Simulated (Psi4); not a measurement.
# Si2NH5F (SMILES F[SiH2]N[SiH2]): UB3LYP/6-31G(d) (spherical functions)

Aim: the vertical doublet–quartet gap of Si2NH5F at UB3LYP/6-31G* (spherical functions), from 2 runs. 

Program for the calculation: Psi4 1.11.

2 further runs of the same task are left out: 2 set aside as unsound or not needed. Runs told in other sessions of the task aren't counted.

### 1 The molecule

Si2NH5F: 9 atoms, total charge 0, spin state doublet. As SMILES, `F[SiH2]N[SiH2]`. The coordinates come from a PBE0-D4/def2-TZVP relaxation. This is one conformer, not always the lowest.

Bond lengths: F1–Si2 1.600 Å, Si2–N3 1.712 Å, N3–Si4 1.736 Å, Si2–H5 1.480 Å, Si2–H6 1.477 Å, N3–H7 1.012 Å, Si4–H8 1.489 Å, Si4–H9 1.494 Å. Some angles: F1–Si2–N3 112.4°, Si2–N3–Si4 128.4°, F1–Si2–H5 106.1°, F1–Si2–H6 106.9°, N3–Si2–H5 109.2°, N3–Si2–H6 108.5°, Si2–N3–H7 115.7°, Si4–N3–H7 115.2°, N3–Si4–H8 106.6°, N3–Si4–H9 109.5°.

### 2 The energy at UB3LYP/6-31G(d) (spherical functions)

The input, fh5nsi2.json:

```json
{
 "schema_name": "qcschema_input",
 "schema_version": 1,
 "molecule": {
  "schema_name": "qcschema_molecule",
  "schema_version": 2,
  "symbols": ["F", "Si", "N", "Si", "H", "H", "H", "H", "H"],
  "geometry": [-3.36031099, 2.28448991, -2.23327833, -0.54424112, 2.12329627, -1.14309533, 0.45636886, -0.92861142, -0.76155963, 0.04459754, -2.89808398, 1.82906592, 1.08904917, 3.39980627, -3.02129413, -0.57220907, 3.36333456, 1.35833514, 1.13459157, -1.78049995, -2.3328669, -0.46543954, -1.22832198, 4.03683295, 2.38445642, -4.42328194, 2.23497909],
  "molecular_charge": 0,
  "molecular_multiplicity": 2,
  "fix_symmetry": "c1",
  "fix_com": true,
  "fix_orientation": true
 },
 "driver": "energy",
 "model": {
  "method": "b3lyp",
  "basis": "6-31G*"
 },
 "keywords": {
  "reference": "uks",
  "puream": true,
  "e_convergence": 1e-09,
  "d_convergence": 1e-08,
  "scf_type": "pk",
  "dft_radial_points": 99,
  "dft_spherical_points": 590,
  "maxiter": 100
 }
}
```

The run is started by

```sh
$ psi4 --qcschema fh5nsi2.json -n 1 --memory 2200MB
```

stdout, shortened:

```text
[...]
  Running in c1 symmetry.
[...]
  Nuclear repulsion =  217.045251755645722
[...]
  Multiplicity = 2
[...]
  Nalpha       = 25
  Nbeta        = 24
[...]
    Number of basis functions: 74
[...]
   @UKS iter   1:  -736.34063703728566   -2.78348e-01   1.11211e-02 ADIIS/DIIS
[...]
   @UKS iter  13:  -736.63330924850902   -2.50111e-12   9.24963e-09 DIIS
[...]
   @S^2 Observed:                7.513522773E-01
[...]
    Orbital Energies [Eh]
    ---------------------
    Alpha Occupied:
       1A    -66.166768     2A    -66.133506     3A    -24.674121
       4A    -14.329171     5A     -5.320812     6A     -5.294006
       7A     -3.680650     8A     -3.678927     9A     -3.677828
      10A     -3.654310    11A     -3.651501    12A     -3.650214
      13A     -1.172135    14A     -0.866369    15A     -0.563976
      16A     -0.545614    17A     -0.476581    18A     -0.444193
      19A     -0.435347    20A     -0.416411    21A     -0.373930
      22A     -0.356579    23A     -0.337864    24A     -0.320664
      25A     -0.197311
    Alpha Virtual:
[...]
  @UKS Final Energy:  -736.63330924850902
   => Energetics <=
    Nuclear Repulsion Energy =            217.0452517556457224
    One-Electron Energy =               -1451.5308265762914743
    Two-Electron Energy =                 547.2475809458242111
    DFT Exchange-Correlation Energy =     -49.3953153736874810
    Empirical Dispersion Energy =           0.0000000000000000
    VV10 Nonlocal Energy =                  0.0000000000000000
    Total Energy =                       -736.6333092485090219
  UHF NO Occupations:
  HONO-2 :   23  A 1.9999222
  HONO-1 :   24  A 1.9994821
[...]
 Multipole Moments:
 ------------------------------------------------------------------------------------
     Multipole            Electronic (a.u.)      Nuclear  (a.u.)        Total (a.u.)
 ------------------------------------------------------------------------------------
 L = 1.  Multiply by 2.5417464519 to convert [e a0] to [Debye]
 Dipole X            :         31.0503423          -30.4727785            0.5775639
 Dipole Y            :         -2.7585933            2.5441383           -0.2144551
 Dipole Z            :         13.3875134          -13.5508480           -0.1633346
 Magnitude           :                                                    0.6373768
[...]
```

The result, in JSON:

```text
{
 "driver": "energy",
 "model": {
  "method": "b3lyp",
  "basis": "6-31G*"
 },
 "success": true,
 "return_result": -736.633309248509,
 "properties": {
  "calcinfo_nbasis": 74,
  "calcinfo_nmo": 74,
  "calcinfo_nalpha": 25,
  "calcinfo_nbeta": 24,
  "calcinfo_natom": 9,
  "nuclear_repulsion_energy": 217.04525175564572,
  "return_energy": -736.633309248509,
  "scf_one_electron_energy": -1451.5308265762915,
  "scf_two_electron_energy": 547.2475809458242,
  "scf_xc_energy": -49.39531537368748,
  "scf_dipole_moment": [0.5775638698852248, -0.21445506544317539, -0.1633345831121673],
  "scf_total_energy": -736.633309248509,
  "scf_iterations": 13
 }
}
```

Wall time 18 s (1 thread of Intel Xeon 6975P-C (Granite Rapids), shared host); peak memory 1.2 GiB.

### 3 The quartet: energy and gradient at UB3LYP/6-31G(d) (spherical functions)

The input, calc.in:

```
memory 2200 MB

molecule {
  0 4
  F     -1.778200     1.208900    -1.181800
  Si    -0.288000     1.123600    -0.604900
  N      0.241500    -0.491400    -0.403000
  Si     0.023600    -1.533600     0.967900
  H      0.576300     1.799100    -1.598800
  H     -0.302800     1.779800     0.718800
  H      0.600400    -0.942200    -1.234500
  H     -0.246300    -0.650000     2.136200
  H      1.261800    -2.340700     1.182700
  symmetry c1
  no_reorient
  no_com
}

set {
  reference uks
  puream true
  e_convergence 1e-09
  d_convergence 1e-08
  scf_type pk
  dft_radial_points 99
  dft_spherical_points 590
  maxiter 100
}

result, w = gradient("b3lyp/6-31G*", return_wfn=True)
```

The run is started by

```sh
$ psi4 -i calc.in -o calc.out -n 1
```

calc.out, shortened:

```text
[...]
  Running in c1 symmetry.
[...]
  Nuclear repulsion =  217.045251544568430
[...]
  Multiplicity = 4
[...]
  Nalpha       = 26
  Nbeta        = 23
[...]
    Number of basis functions: 74
[...]
   @UKS iter   1:  -735.93661670324946    1.25672e-01   1.21383e-02 ADIIS/DIIS
[...]
   @UKS iter  19:  -736.37538504777967   -1.13687e-12   6.49832e-09 DIIS
[...]
   @S^2 Observed:                3.753885916E+00
[...]
  @UKS Final Energy:  -736.37538504777967
   => Energetics <=
    Nuclear Repulsion Energy =            217.0452515445684298
    One-Electron Energy =               -1449.6721919168621753
    Two-Electron Energy =                 545.5967359018779916
    DFT Exchange-Correlation Energy =     -49.3451805773638696
    Empirical Dispersion Energy =           0.0000000000000000
    VV10 Nonlocal Energy =                  0.0000000000000000
    Total Energy =                       -736.3753850477796732
  UHF NO Occupations:
  HONO-2 :   24  A 1.0000000
  HONO-1 :   25  A 1.0000000
[...]
 Multipole Moments:
 ------------------------------------------------------------------------------------
     Multipole            Electronic (a.u.)      Nuclear  (a.u.)        Total (a.u.)
 ------------------------------------------------------------------------------------
 L = 1.  Multiply by 2.5417464519 to convert [e a0] to [Debye]
 Dipole X            :         31.0648415          -30.4727786            0.5920629
 Dipole Y            :         -2.0772062            2.5441383            0.4669321
 Dipole Z            :         13.1702269          -13.5508481           -0.3806212
 Magnitude           :                                                    0.8446517
[...]
  -Total Gradient:
     Atom            X                  Y                   Z
    ------   -----------------  -----------------  -----------------
       1        0.011423692805     0.006555823014     0.004512635757
       2        0.008680290105    -0.081298114915     0.002981604936
       3       -0.010612010953    -0.010854063200     0.027381419442
       4        0.015333549448     0.065314188612    -0.081577253505
       5       -0.002365889012     0.001740392307    -0.002358986777
       6       -0.003745430039     0.000331889125     0.000739216661
       7       -0.017144303757     0.024516351356     0.042664284350
       8        0.002316574956     0.000005994535     0.002666192152
       9       -0.003926257930    -0.006336604397     0.002960200991
[...]
```

Run time: 29 s. Hardware: 1 thread of Intel Xeon 6975P-C (Granite Rapids), shared host; peak memory 1.2 GiB.

### 4 What came out

At UB3LYP/6-31G* (spherical functions):

| quantity | value |
| --- | --- |
| doublet: total energy | -736.63331 Eh |
| doublet: dipole moment | 1.62 D |
| doublet: HOMO energy (highest over α and β) | -5.37 eV |
| doublet: LUMO energy (lowest over α and β) | -2.43 eV |
| doublet: ⟨S²⟩ | 0.751 |
| quartet: total energy | -736.37539 Eh |
| quartet: dipole moment | 2.15 D |
| quartet: HOMO energy (highest over α and β) | -1.77 eV |
| quartet: ⟨S²⟩ | 3.754 |
| quartet: largest force on an atom | 5.431 eV/Å |
| vertical energy of the quartet above the doublet | 7.018 eV |

In words: At this shape the quartet lies 7.02 eV (162 kcal/mol) above the doublet. With no_com the log's rotational constants are taken about the origin, not the centre of mass, so they aren't the molecule's.
